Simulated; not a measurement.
# AcAs (zincblende): a single-point run

Wanted: a converged single-point run for AcAs (zincblende), and a check of what comes out. The structure is shown as the input types it.

Method: DFT PBEsol, scalar-relativistic, plane waves, PAW.

## 1. The system as given

It takes space group F-43m (No. 216, cubic). The conventional cell has a = 6.958 Å, b = 6.958 Å, c = 6.958 Å, α = 90.00°, β = 90.00°, γ = 90.00°. Ac (site symmetry -43m) has 4 As at 3.01 Å as nearest neighbours. As (site symmetry -43m) has 4 Ac at 3.01 Å as nearest neighbours.

As a file:

```
CELL_PARAMETERS angstrom
0.00000 3.47898 3.47898
3.47898 0.00000 3.47898
3.47898 3.47898 0.00000
ATOMIC_POSITIONS crystal
Ac 0.00000 0.00000 0.00000
As 0.25000 0.25000 0.25000
```

## 2. The run

The input, input.yaml:

```yaml
crystal:
  lattices:
    - [0.0, 3.478977201, 3.478977201]
    - [3.478977201, 0.0, 3.478977201]
    - [3.478977201, 3.478977201, 0.0]
  atoms:
    - { symbol: Ac, position: [0.0, 0.0, 0.0] }
    - { symbol: As, position: [0.25, 0.25, 0.25] }
basis:
  ecutwfc: 600
  ecutrho_ratio: 5
kpoints:
  mp_grid: { grid: [6, 6, 6] }
hamiltonian:
  xc: pbesol
scf:
  occupations: { method: gaussian, width: 0.05 }
  max_iter: 60
output:
  forces: true
  stress: true
```

Launch:

```
$ dft run input.yaml --threads 4 --pin off --max-ram 4096MiB --backend cpu --events-out ev --progress --plain --runs-dir out
```

**Question.** How will this run end, and is anything wrong with its input?

The run ended at the input check. It says: «line 2 column 3: unknown field `lattices`, expected one of checkpoint, saddle_side, structure_sha256, lattice, periodic, ...»

A key is misspelt, and the program accepts no key that it doesn't know.

What to do: correct the name of the key.

Time and hardware: the run behind this (2 atoms in its input) lasted 0.02 s of wall time on 4 threads (processor not recorded). The program was a development build.
